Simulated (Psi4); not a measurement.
# SnNH2F (SMILES [NH2][Sn][F]): FNO-QCISD(T)/def2-SV(P) (Cholesky decomposition, core potential, occ tolerance 0.0001)

Aim: the energy difference between two shapes of SnNH2F at FNO-QCISD(T)/def2-SV(P) (Cholesky decomposition, core potential, occ tolerance 0.0001), from 2 runs. Input form: a Python script.

The calculation is run with Psi4 1.11.

2 further runs of the same task are left out: 2 set aside as unsound or not needed.

## 1. The molecule

SnNH2F has 5 atoms, charge 0, and is taken as a singlet. As SMILES, `[NH2][Sn][F]`. The coordinates come from a PBE0-D4/def2-TZVP relaxation. This is one conformer, not always the lowest.

Bond lengths: N1–Sn2 2.003 Å, Sn2–F3 1.951 Å, N1–H4 1.008 Å, N1–H5 1.010 Å. Angles: N1–Sn2–F3 92.0°, Sn2–N1–H4 126.2°, Sn2–N1–H5 121.8°, H4–N1–H5 112.0°.

## 2. A single-point energy at FNO-QCISD(T)/def2-SV(P) (Cholesky decomposition, core potential, occ tolerance 0.0001)

Contents of run.py:

```python
import psi4

psi4.set_memory(1600000000)
psi4.set_num_threads(1)
psi4.set_output_file('fh2nsn.out', False)

geom = psi4.geometry("""
0 1
N     -0.302900     0.495500    -0.393300
Sn     0.338900    -0.053700     1.423200
F      0.966900    -1.775900     0.754300
H     -0.746800     1.369300    -0.629100
H     -0.206200    -0.108900    -1.196600
symmetry c1
no_reorient
no_com
""")

psi4.set_options({
    'scf_type': 'cd',
    'num_frozen_docc': 6,
    'occ_tolerance': 0.0001,
})

E, wfn = psi4.energy('fno-qcisd(t)/def2-SV(P)', return_wfn=True)
print(f'fno-qcisd(t)/def2-SV(P) energy: {E:.10f} Eh')
```

The run is started by

```bash
$ python run.py
```

fh2nsn.out:

```text
[...]
    !!!  WARNING: ECP capability is in beta. Please check occupations closely.  !!!
[...]
  Running in c1 symmetry.
[...]
  Nuclear repulsion =  125.308124882580259
[...]
  Multiplicity = 1
[...]
  Nalpha       = 20
  Nbeta        = 20
[...]
    Number of basis functions: 58
[...]
   @RHF iter   1:  -368.12244464025559   -2.21688e+00   1.10706e-02 DIIS/ADIIS
[...]
   @RHF iter  12:  -368.30922676469362   -4.32010e-12   5.01068e-09 DIIS
[...]
    Orbital Energies [Eh]
    ---------------------
    Doubly Occupied:
       1A    -26.192710     2A    -15.533076     3A     -5.874193
       4A     -4.066495     5A     -4.061887     6A     -4.056868
       7A     -1.461489     8A     -1.335771     9A     -1.332126
      10A     -1.326394    11A     -1.321049    12A     -1.315370
      13A     -1.087666    14A     -0.658628    15A     -0.642859
      16A     -0.570654    17A     -0.562654    18A     -0.538197
      19A     -0.399111    20A     -0.365399
[...]
  @RHF Final Energy:  -368.30922676469362
   => Energetics <=
    Nuclear Repulsion Energy =            125.3081248825802589
    One-Electron Energy =                -841.8295074363907133
    Two-Electron Energy =                 348.2121557891168209
    Total Energy =                       -368.3092267646936193
[...]
 Multipole Moments:
 ------------------------------------------------------------------------------------
     Multipole            Electronic (a.u.)      Nuclear  (a.u.)        Total (a.u.)
 ------------------------------------------------------------------------------------
 L = 1.  Multiply by 2.5417464519 to convert [e a0] to [Debye]
 Dipole X            :        -25.1972053           24.7263105           -0.4708949
 Dipole Y            :         24.6221031          -23.4998782            1.1222249
 Dipole Z            :        -63.1915971           63.3441866            0.1525896
 Magnitude           :                                                    1.2265457
[...]
      * MP2 total energy:                   -368.749935098654
[...]
      * MP2 total energy:                   -368.749935098654
[...]
      * MP3 total energy:                   -368.756947231439
[...]
      * QCISD total energy:                 -368.771080417115
[...]
```

On the terminal:

```text
fno-qcisd(t)/def2-SV(P) energy: -368.7804891545 Eh
```

It took 8.4 s on 1 thread of AMD EPYC 7B13 (Zen 3), shared host; peak memory 0.29 GiB.

## 3. The distorted shape at the same level

Contents of fh2nsn.xyz:

```xyz
5
FH2NSn
N     -0.308828     0.473892    -0.393712
Sn     0.365105    -0.034893     1.419797
F      0.948177    -1.748250     0.774803
H     -0.768291     1.391750    -0.640960
H     -0.220211    -0.075364    -1.216255
```

Contents of job.py:

```python
import psi4

psi4.set_memory('1600 MB')
psi4.set_num_threads(1)
psi4.set_output_file('output.dat', False)

with open('fh2nsn.xyz') as f:
    atoms = ''.join(f.readlines()[2:])
geom = psi4.geometry('0 1\n' + atoms + 'symmetry c1\nno_reorient\nno_com')

psi4.set_options({
    'scf_type': 'cd',
    'num_frozen_docc': 6,
    'occ_tolerance': 0.0001,
})

energy_value = psi4.energy("fno-qcisd(t)/def2-SV(P)", molecule=geom)
print(f'fno-qcisd(t)/def2-SV(P) energy: {energy_value:.10f} Eh')
```

The run is started by

```bash
$ python job.py
```

output.dat:

```text
[...]
    !!!  WARNING: ECP capability is in beta. Please check occupations closely.  !!!
[...]
  Running in c1 symmetry.
[...]
  Nuclear repulsion =  126.151055671952278
[...]
  Multiplicity = 1
[...]
  Nalpha       = 20
  Nbeta        = 20
[...]
    Number of basis functions: 58
[...]
   @RHF iter   1:  -368.12126923005167   -2.19351e+00   1.09944e-02 DIIS/ADIIS
[...]
   @RHF iter  12:  -368.30631662470205   -4.03588e-12   4.59773e-09 DIIS
[...]
    Orbital Energies [Eh]
    ---------------------
    Doubly Occupied:
       1A    -26.197063     2A    -15.534300     3A     -5.872565
       4A     -4.064899     5A     -4.060519     6A     -4.055259
       7A     -1.471296     8A     -1.334471     9A     -1.330874
      10A     -1.324876    11A     -1.319756    12A     -1.312938
      13A     -1.081789    14A     -0.660088    15A     -0.633818
      16A     -0.577714    17A     -0.569096    18A     -0.538180
      19A     -0.397457    20A     -0.365265
[...]
  @RHF Final Energy:  -368.30631662470205
   => Energetics <=
    Nuclear Repulsion Energy =            126.1510556719522782
    One-Electron Energy =                -843.5103039059940784
    Two-Electron Energy =                 349.0529316093397938
    Total Energy =                       -368.3063166247020490
[...]
 Multipole Moments:
 ------------------------------------------------------------------------------------
     Multipole            Electronic (a.u.)      Nuclear  (a.u.)        Total (a.u.)
 ------------------------------------------------------------------------------------
 L = 1.  Multiply by 2.5417464519 to convert [e a0] to [Debye]
 Dipole X            :        -25.7556019           25.3518193           -0.4037826
 Dipole Y            :         23.5320228          -22.4277723            1.1042504
 Dipole Z            :        -63.3545294           63.4864112            0.1318818
 Magnitude           :                                                    1.1831324
[...]
      * MP2 total energy:                   -368.747222126716
[...]
      * MP2 total energy:                   -368.747222126716
[...]
      * MP3 total energy:                   -368.754331304828
[...]
      * QCISD total energy:                 -368.768460829683
[...]
```

The script printed:

```text
fno-qcisd(t)/def2-SV(P) energy: -368.7779082620 Eh
```

Wall time 7.5 s (1 thread of AMD EPYC 7B13 (Zen 3), shared host); peak memory 0.29 GiB.

## 4. Summary of results

Level: FNO-QCISD(T)/def2-SV(P) (Cholesky decomposition, core potential, occ tolerance 0.0001), 6 core orbitals frozen.

```
                                                    quantity          value
                                   first shape: total energy  -368.78049 Eh
            first shape: HOMO energy (Hartree–Fock orbitals)       -9.94 eV
            first shape: LUMO energy (Hartree–Fock orbitals)        1.24 eV
          first shape: HOMO–LUMO gap (Hartree–Fock orbitals)       11.19 eV
    first shape: correlation energy (6 core orbitals frozen)     -471.3 mEh
                                  first shape: T1 diagnostic          0.018
                               distorted shape: total energy  -368.77791 Eh
        distorted shape: HOMO energy (Hartree–Fock orbitals)       -9.94 eV
        distorted shape: LUMO energy (Hartree–Fock orbitals)        1.29 eV
      distorted shape: HOMO–LUMO gap (Hartree–Fock orbitals)       11.23 eV
distorted shape: correlation energy (6 core orbitals frozen)     -471.6 mEh
                              distorted shape: T1 diagnostic          0.018
                      energy change with the atoms displaced       0.070 eV
```

With the atoms displaced the energy rises by 0.07 eV (6.8 kJ/mol). The first shape isn't relaxed at this level, so the change isn't measured from a minimum.
